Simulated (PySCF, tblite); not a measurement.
# C₆H₁₃BOSi: geometry, infrared bands and NMR shifts

What infrared bands and NMR shifts should C₆H₁₃BOSi (`[BH3-][O+]1[SiH2][C@@H]2C=CC[C@H]1C2`) show?

Programs: tblite 0.8.0 and PySCF 2.14.0, with density-fitted response routines of our own. Each step states its level of theory. These are calculated values for one molecule in the gas phase, unless marked as measured. Atoms count from 0, in the outputs and in this text.

### Step 1. Starting geometry

22 atoms, charge 0, multiplicity 1; geometry from: force field or distance geometry start.

Bonds of the start (Å): B0–O1 1.46, O1–Si2 1.71, Si2–C3 1.90, C3–C4 1.48, C4–C5 1.33, C5–C6 1.50, C6–C7 1.52, C7–C8 1.51, C7–O1 1.35, C8–C3 1.52, B0–H9 1.17, B0–H10 1.21, B0–H11 1.19, Si2–H12 1.44, Si2–H13 1.45, C3–H14 1.09, C4–H15 1.11, C5–H16 1.09, C6–H17 1.12, C6–H18 1.11, C7–H19 1.11, C8–H20 1.09, C8–H21 1.12.

### Step 2. Relaxing the molecule with GFN2-xTB

The job: settings as JSON, then the geometry in Å.

```
{"job": {"kind": "relax", "xc": "GFN2-xTB", "basis": "xTB"}, "charge": 0, "multiplicity": 1}
B      2.326900    -0.660800     0.526400
O      0.932800    -0.220800     0.529400
Si     0.873700     1.450400     0.173000
C     -0.802200     1.300100    -0.712000
C     -1.822100     1.001300     0.320800
C     -1.836900    -0.147000     1.001500
C     -1.186800    -1.370900     0.437500
C      0.074700    -0.897400    -0.268900
C     -0.414700    -0.009100    -1.386200
H      2.456900    -1.675400    -0.039200
H      2.933400     0.197700    -0.064100
H      2.699900    -0.710700     1.658300
H      0.815000     2.322200     1.321700
H      1.887300     1.734700    -0.826600
H     -1.015600     2.117900    -1.392400
H     -2.624000     1.726900     0.560300
H     -2.308600    -0.193200     1.984000
H     -1.859300    -1.792500    -0.357700
H     -0.997600    -2.147900     1.206700
H      0.605100    -1.783800    -0.687200
H     -1.231000    -0.444700    -1.969300
H      0.482600     0.222200    -2.016900
```

Command:

```
> OMP_NUM_THREADS=1 python probes_run.py task.json out
```

The driver reads the jobs from task.json and runs them one after another.

The log of the run:

```text
step      E/eV     max force
  0    -720.90485    3.137
  1    -721.23369    1.404
  2    -721.39275    0.775
  3    -721.53554    0.883
  4    -721.67666    1.078
  5    -721.80006    1.079
  6    -721.89099    0.873
  7    -721.97227    0.552
  8    -722.02550    0.528
  9    -722.06020    0.507
 10    -722.09086    0.591
 11    -722.12472    0.411
 12    -722.15146    0.381
 13    -722.17335    0.364
 14    -722.19569    0.586
 15    -722.21897    0.548
 16    -722.23703    0.296
 17    -722.24926    0.298
 18    -722.26177    0.406
 19    -722.27857    0.539
 20    -722.29719    0.451
 21    -722.31347    0.286
 22    -722.32692    0.271
 23    -722.34209    0.426
 24    -722.35896    0.418
 25    -722.37218    0.251
 26    -722.38018    0.196
 27    -722.38648    0.220
 28    -722.39372    0.268
 29    -722.40055    0.227
 30    -722.40556    0.126
 31    -722.40899    0.136
 32    -722.41194    0.164
 33    -722.41505    0.168
 34    -722.41810    0.158
 35    -722.42117    0.115
 36    -722.42415    0.110
 37    -722.42610    0.095
 38    -722.42808    0.112
 39    -722.43002    0.100
 40    -722.43204    0.097
 41    -722.43391    0.117
 42    -722.43545    0.103
 43    -722.43671    0.069
 44    -722.43790    0.074
 45    -722.43909    0.064
 46    -722.44024    0.076
 47    -722.44131    0.075
 48    -722.44231    0.075
 49    -722.44328    0.075
 50    -722.44421    0.059
 51    -722.44510    0.071
 52    -722.44599    0.065
 53    -722.44692    0.092
 54    -722.44788    0.089
 55    -722.44879    0.067
 56    -722.44962    0.071
 57    -722.45041    0.062
 58    -722.45131    0.085
 59    -722.45243    0.084
 60    -722.45377    0.078
 61    -722.45515    0.090
 62    -722.45647    0.092
 63    -722.45787    0.086
 64    -722.45959    0.087
 65    -722.46156    0.123
 66    -722.46362    0.128
 67    -722.46557    0.119
 68    -722.46784    0.112
 69    -722.46953    0.126
 70    -722.47183    0.140
 71    -722.47329    0.084
 72    -722.47424    0.072
 73    -722.47500    0.053
 74    -722.47577    0.053
 75    -722.47665    0.059
 76    -722.47711    0.048
 77    -722.47757    0.055
 78    -722.47789    0.052
 79    -722.47828    0.045
 80    -722.47870    0.045
 81    -722.47914    0.047
 82    -722.47946    0.036
 83    -722.47967    0.035
 84    -722.47987    0.032
 85    -722.48010    0.032
 86    -722.48032    0.033
 87    -722.48050    0.032
 88    -722.48065    0.031
 89    -722.48080    0.034
 90    -722.48094    0.034
 91    -722.48106    0.026
 92    -722.48117    0.024
 93    -722.48129    0.032
 94    -722.48146    0.043
 95    -722.48172    0.041
 96    -722.48197    0.033
 97    -722.48218    0.037
 98    -722.48248    0.045
 99    -722.48290    0.061
100    -722.48338    0.063
101    -722.48378    0.040
102    -722.48409    0.040
103    -722.48444    0.057
104    -722.48496    0.084
105    -722.48566    0.090
106    -722.48629    0.056
107    -722.48648    0.074
108    -722.48693    0.039
109    -722.48717    0.035
110    -722.48798    0.038
111    -722.48824    0.037
112    -722.48852    0.034
113    -722.48869    0.033
114    -722.48889    0.025
115    -722.48909    0.024
116    -722.48920    0.020
117    -722.48927    0.018
118    -722.48932    0.016
119    -722.48942    0.020
120    -722.48949    0.022
121    -722.48959    0.018
122    -722.48965    0.018
123    -722.48971    0.020
124    -722.48977    0.019
125    -722.48982    0.017
126    -722.48986    0.014
127    -722.48988    0.013
128    -722.48990    0.013
129    -722.48992    0.010
```

Relaxation path: (not every step is listed)

```
step  energy from step 0 (eV)  largest force (eV/Å)
   0                   0.0000                3.1375
   1                  -0.3288                1.4037
   2                  -0.4879                0.7755
   3                  -0.6307                0.8826
   4                  -0.7718                1.0782
   5                  -0.8952                1.0795
   6                  -0.9861                0.8730
   7                  -1.0674                0.5520
   8                  -1.1206                0.5285
  19                  -1.3737                0.5394
  30                  -1.5007                0.1258
  41                  -1.5291                0.1165
  52                  -1.5411                0.0652
  63                  -1.5530                0.0855
  74                  -1.5709                0.0527
  85                  -1.5752                0.0323
  96                  -1.5771                0.0326
 107                  -1.5816                0.0743
 118                  -1.5845                0.0163
 124                  -1.5849                0.0187
 125                  -1.5850                0.0166
 126                  -1.5850                0.0142
 127                  -1.5850                0.0134
 128                  -1.5851                0.0134
 129                  -1.5851                0.0102
```

Close pairs (by a distance rule), those that changed most:

```
  bond  before (Å)  after (Å)  change (Å)
 B0–O1       1.462      1.604      +0.142
 O1–C7       1.353      1.424      +0.070
O1–Si2       1.710      1.651      -0.058
C8–H21       1.121      1.091      -0.030
C6–H17       1.124      1.094      -0.029
C4–H15       1.108      1.080      -0.028
 B0–H9       1.169      1.191      +0.023
C7–H19       1.114      1.094      -0.020
```

The end geometry stands in the next job.

### Step 3. Infrared spectrum with GFN2-xTB

The job: settings as JSON, then the geometry in Å.

```
{"job": {"kind": "ir", "xc": "GFN2-xTB", "basis": "xTB"}, "charge": 0, "multiplicity": 1}
B      2.384251    -0.846944     0.665936
O      1.116618    -0.090350     0.038317
Si     0.894411     1.545946     0.014223
C     -0.833054     1.321470    -0.791079
C     -1.796778     1.066742     0.323536
C     -1.835196    -0.105459     0.942201
C     -0.940115    -1.252556     0.579536
C      0.061241    -0.872566    -0.510722
C     -0.618268     0.010959    -1.548278
H      2.842910    -1.496226    -0.221437
H      3.086189     0.050134     1.012741
H      1.984998    -1.506786     1.573698
H      0.830925     2.062931     1.374478
H      1.900001     2.143511    -0.860755
H     -1.179496     2.124702    -1.437151
H     -2.441580     1.878243     0.625537
H     -2.534135    -0.289646     1.745579
H     -1.544454    -2.101348     0.244783
H     -0.383245    -1.580730     1.461414
H      0.521188    -1.768037    -0.939383
H     -1.559222    -0.428765    -1.881362
H      0.032402     0.154162    -2.412663
```

The log of the run:

```text
mode    cm-1     km/mol
  1      83.4      8.31
  2     122.7      1.45
  3     171.7      0.65
  4     194.6      4.65
  5     221.4     12.17
  6     320.7      3.80
  7     346.7      1.97
  8     376.7      3.54
  9     432.2      1.12
 10     483.1     10.94
 11     512.6     25.29
 12     540.8     10.55
 13     567.9     63.03
 14     626.6     11.67
 15     665.9     29.94
 16     702.1    136.45
 17     766.0    145.29
 18     767.1    134.73
 19     797.1     73.13
 20     846.1     60.01
 21     871.7     31.49
 22     898.1     39.22
 23     906.3      2.67
 24     908.9     26.43
 25     940.7      5.89
 26     948.0     28.19
 27     980.0     18.77
 28    1014.9     28.18
 29    1043.7    100.38
 30    1080.7     26.00
 31    1093.0      8.08
 32    1125.0      2.15
 33    1142.1     28.01
 34    1151.0    199.28
 35    1178.7     11.18
 36    1193.3     30.30
 37    1243.7     41.09
 38    1244.4     39.42
 39    1256.0     15.27
 40    1288.8      6.96
 41    1295.1      3.54
 42    1299.7      1.93
 43    1329.8      7.17
 44    1347.5     11.12
 45    1452.1      6.66
 46    1481.1      2.21
 47    1708.7      8.23
 48    2295.7    311.13
 49    2338.6    164.73
 50    2443.8    295.08
 51    2451.3    288.82
 52    2469.1    121.22
 53    2942.5      9.29
 54    2947.7     41.03
 55    2972.9     14.75
 56    2978.3     42.36
 57    2991.5     32.40
 58    3008.2     50.06
 59    3068.7     19.20
 60    3085.9     69.81
```

The strongest bands and the atoms that carry them (share of the mass-weighted mode):

```
cm⁻¹  km/mol                                   atoms
 702   136.4  H16 15 %, H13 15 %, H12 14 %, Si2 14 %
 766   145.3                      H12 29 %, H13 27 %
 767   134.7            H13 18 %, H12 17 %, Si2 10 %
1151   199.3             H9 28 %, H11 26 %, H10 23 %
2296   311.1                                H13 93 %
2339   164.7                                H12 93 %
2444   295.1                       H11 56 %, H9 31 %
2451   288.8             H10 41 %, H9 39 %, H11 10 %
```

### Step 4. Nuclear shieldings: PBE0/pcSseg-1

Settings changed since step 3:

```diff
@@ -1,2 +1,2 @@
-{"job": {"kind": "ir", "xc": "GFN2-xTB", "basis": "xTB"}, "charge": 0, "multiplicity": 1}
+{"job": {"kind": "nmr", "xc": "PBE0", "basis": "pcSseg-1"}, "charge": 0, "multiplicity": 1}
 B      2.384251    -0.846944     0.665936
```

Level: GIAO PBE0/pcSseg-1 NMR shielding, non-relativistic, gas phase.

The log of the run:

```text
coarse grid: 18376 points
cycle   1  E = -625.2971311141  dE =  1.366e+00  |g| = 5.755e-01  |ddm| = 4.209e+00
cycle   2  E = -625.2714135312  dE =  2.572e-02  |g| = 7.123e-01  |ddm| = 1.150e+00
cycle   3  E = -625.3747142478  dE = -1.033e-01  |g| = 1.110e-01  |ddm| = 6.728e-01
cycle   4  E = -625.3768615031  dE = -2.147e-03  |g| = 3.402e-02  |ddm| = 1.113e-01
cycle   5  E = -625.3771048964  dE = -2.434e-04  |g| = 8.930e-03  |ddm| = 3.747e-02
cycle   6  E = -625.3771226810  dE = -1.778e-05  |g| = 2.566e-03  |ddm| = 1.249e-02
cycle   7  E = -625.3771242591  dE = -1.578e-06  |g| = 6.172e-04  |ddm| = 2.918e-03
final grid: 171432 points
cycle   8  E = -625.4418451362  dE = -5.517e-05  |g| = 1.169e-02  |ddm| = 4.033e-02
cycle   9  E = -625.4418229757  dE =  2.216e-05  |g| = 1.612e-02  |ddm| = 2.050e-02
cycle  10  E = -625.4418735370  dE = -5.056e-05  |g| = 1.480e-03  |ddm| = 1.229e-02
cycle  11  E = -625.4418740450  dE = -5.080e-07  |g| = 3.177e-04  |ddm| = 1.717e-03
cycle  12  E = -625.4418740646  dE = -1.963e-08  |g| = 1.026e-04  |ddm| = 4.541e-04
cycle  13  E = -625.4418740669  dE = -2.340e-09  |g| = 2.196e-05  |ddm| = 1.152e-04
cycle  14  E = -625.4418740671  dE = -1.128e-10  |g| = 7.050e-06  |ddm| = 2.748e-05
converged SCF energy = -625.4418740671

GIAO shielding tensors (ppm)
atom      isotropic    diamagn.    paramagn.     s11        s22        s33       span
  0 B      110.148     187.224     -77.077     84.299     92.103    154.040     69.741
  1 O      313.194     405.716     -92.522    268.102    311.118    360.362     92.260
  2 Si     340.098     880.309    -540.211    303.124    331.795    385.375     82.251
  3 C      157.867     256.500     -98.632    147.030    157.403    169.170     22.139
  4 C       47.221     254.831    -207.610    -63.004     46.920    157.748    220.752
  5 C       55.198     254.365    -199.167    -60.682     63.934    162.343    223.025
  6 C      152.081     247.686     -95.605    133.958    159.198    163.086     29.128
  7 C      102.927     244.626    -141.699     66.201     83.265    159.315     93.115
  8 C      152.039     249.509     -97.470    136.715    150.903    168.500     31.785
  9 H       28.801      30.133      -1.332     25.546     25.966     34.890      9.344
 10 H       28.810      29.872      -1.061     25.128     26.092     35.210     10.082
 11 H       28.572      30.315      -1.743     25.166     25.734     34.816      9.650
 12 H       26.863      29.657      -2.795     23.936     24.354     32.297      8.361
 13 H       26.405      29.802      -3.397     22.374     24.125     32.715     10.341
 14 H       29.759      32.105      -2.347     25.048     27.502     36.726     11.678
 15 H       25.260      31.014      -5.754     23.411     25.648     26.721      3.310
 16 H       25.856      29.747      -3.891     23.591     26.271     27.707      4.116
 17 H       29.502      29.781      -0.279     25.347     26.905     36.252     10.904
 18 H       28.550      30.202      -1.652     23.769     28.306     33.576      9.807
 19 H       27.185      31.336      -4.150     24.193     26.123     31.240      7.047
 20 H       29.773      31.094      -1.320     25.924     26.604     36.791     10.867
 21 H       29.469      31.707      -2.238     25.765     26.789     35.852     10.086
```

Run time: 59 s. Hardware: 1 thread of Arm Neoverse V1, shared host; peak memory 1.1 GiB.

The references, computed at this level on geometries of the same kind, shield at (ppm): ¹H TMS 31.72, ¹³C TMS 186.9, ²⁹Si TMS 349.2, ¹⁷O H2O 336.1, ¹¹B BF3·OEt2 100.1. Their shielding less the atom's gives the shift. The references are single molecules in the gas phase, so shifts against H2O, NH3, PH3, H3PO4 or CFCl3 are not on the usual liquid scales and can be off by tens of ppm. Atoms listed in one row are averaged.

```
       atoms                                                 environment  σ (ppm)  δ (ppm)  δ scaled to CDCl3
          C4                                                   alkene CH     47.2    139.7              134.4
          C5                                                   alkene CH     55.2    131.7              126.7
          C7                                          sp3 CH bonded to O    102.9     84.0               80.1
          C8                                           sp3 CH2 in a ring    152.0     34.9               32.1
          C6                                             allylic sp3 CH2    152.1     34.8               32.1
          C3                                 allylic sp3 CH bonded to Si    157.9     29.1               26.4
         H15                                    hydrogen on an alkene CH    25.26     6.46               6.19
         H16                                    hydrogen on an alkene CH    25.86     5.86               5.63
         H13  hydrogen on a silicon bonded to C, O, in a 5-membered ring    26.40     5.31                  –
         H12  hydrogen on a silicon bonded to C, O, in a 5-membered ring    26.86     4.85                  –
         H19                           hydrogen on an sp3 CH bonded to O    27.19     4.53               4.38
         H18                              hydrogen on an allylic sp3 CH2    28.55     3.17               3.09
H9, H10, H11                             hydrogen on a boron bonded to O    28.73     2.99                  –
         H21                            hydrogen on an sp3 CH2 in a ring    29.47     2.25               2.23
         H17                              hydrogen on an allylic sp3 CH2    29.50     2.22               2.19
         H14                  hydrogen on an allylic sp3 CH bonded to Si    29.76     1.96               1.95
         H20                            hydrogen on an sp3 CH2 in a ring    29.77     1.94               1.94
          B0                                      boron bonded to O, 3 H    110.1    -10.1                  –
          O1                              donor oxygen of a Lewis adduct    313.2     22.9                  –
         Si2           silicon bonded to C, O, 2 H, in a 5-membered ring    340.1      9.1                  –
```

The scaled column applies a straight-line fit of computed shieldings to shifts measured in CDCl3 (root-mean-square error 0.16 ppm for H, 1.9 ppm for C).

The run also stored atomic charges by several schemes (e):

```
atoms  Mulliken    IAO  Hirshfeld  ESP fit
   B0      0.03  -0.31      -0.07    -0.04
   O1     -0.68  -0.42      -0.06    -0.08
  Si2      0.90   0.99       0.44     0.38
   C3     -0.54  -0.39      -0.12     0.14
   C4     -0.06  -0.17      -0.05    -0.42
   C5     -0.19  -0.17      -0.05    -0.05
   C6     -0.09  -0.28      -0.07    -0.27
   C7      0.03   0.09       0.07     0.27
   C8     -0.11  -0.26      -0.07    -0.42
```

Mayer bond orders: B0–O1 0.45, O1–Si2 0.75, Si2–C3 0.85, C3–C4 0.99, C4–C5 1.89, C5–C6 1.03, C6–C7 1.02, C7–C8 1.01, C7–O1 0.72, C8–C3 0.99.

Ring of atoms O1, Si2, C3, C7, C8: NICS(0) -5.9, NICS(1) -2.6, NICS(1)zz -4.2 ppm (means of both faces).

Ring of atoms C3, C4, C5, C6, C7, C8: NICS(0) -0.6, NICS(1) -2.6, NICS(1)zz 0.3 ppm (means of both faces).

Orbitals, density, ELF and potential are computed afterwards from the orbital file.

Frontier orbitals at PBE0/pcSseg-1, with the share of their density that lies nearest to each atom:

```
orbital  energy (eV)                                                     lies on
   HOMO        -7.24                              C4, C5 about 27 % each; C3 9 %
   LUMO        -0.12  Si2 20 %; C4, C5 about 13 % each; H12, H13 about 12 % each
```

ELF in a plane through or near 6 of the atoms.

Ten even steps from '0' (0.00) to '9' (1.00):
```
0000000000000000000000000000
0000000000000000000000000000
0000000000221000000000000000
0000000016998300000000000000
0000000028999520000000000000
0000000017998422100000000000
0000122002623306521000000000
0002899910108717642112100000
0004999970352124576788520000
0002799962687200448288410000
0000123212474001587752000000
0000027997100125642631000000
0000159999118876835741000000
0000159996079995336741000000
0000003650079983001110000000
0000000000027630000000000000
0000000000000000000000000000
0000000000000000000000000000
0000000000000000000000000000
0000000000000000000000000000
```
The map spans 11.4 Å across and 10.8 Å up, centred on the molecule. Atoms in the plane (x, y in Å): Si2 (-0.4, 1.6), C4 (2.0, 0.2), C5 (1.6, -1.0), H10 (-3.0, 0.6), H11 (-2.5, -1.3), H18 (-0.3, -2.0).

On the surface of density 0.002 e/bohr³ the electrostatic potential runs from -1.48 to 1.53 V.

### Step 5. Results

```
                                                              quantity                                                                 value
                             strongest single infrared mode (GFN2-xTB)                                                 2296 cm⁻¹, 311 km/mol
                                          zero-point energy (GFN2-xTB)                                                        110.0 kcal/mol
                                ¹³C shifts against TMS (PBE0/pcSseg-1)                              139.7, 131.7, 84.0, 34.9, 34.8, 29.1 ppm
¹H shifts against TMS (PBE0/pcSseg-1, means over atoms taken as alike)  6.46, 5.86, 5.31, 4.85, 4.53, 3.17, 2.99, 2.25, 2.22, 1.96, 1.94 ppm
                           ¹¹B shifts against BF3·OEt2 (PBE0/pcSseg-1)                                                             -10.1 ppm
                                ¹⁷O shifts against H2O (PBE0/pcSseg-1)                                                              22.9 ppm
                               ²⁹Si shifts against TMS (PBE0/pcSseg-1)                                                               9.1 ppm
                                 surface potential, least and greatest                                                    -1.48 V and 1.53 V
```

**Reading.** Over 129 steps the energy fell by 1.585 eV; of the close pairs, B0–O1 changed most, 1.462 to 1.604 Å. No mode is imaginary among the 60: a minimum at this level. The strongest single mode, at 2296 cm⁻¹, moves mainly H13. GFN2-xTB is a fitted tight-binding method: band positions and strengths are rough. Its intensities can rank the bands wrongly.
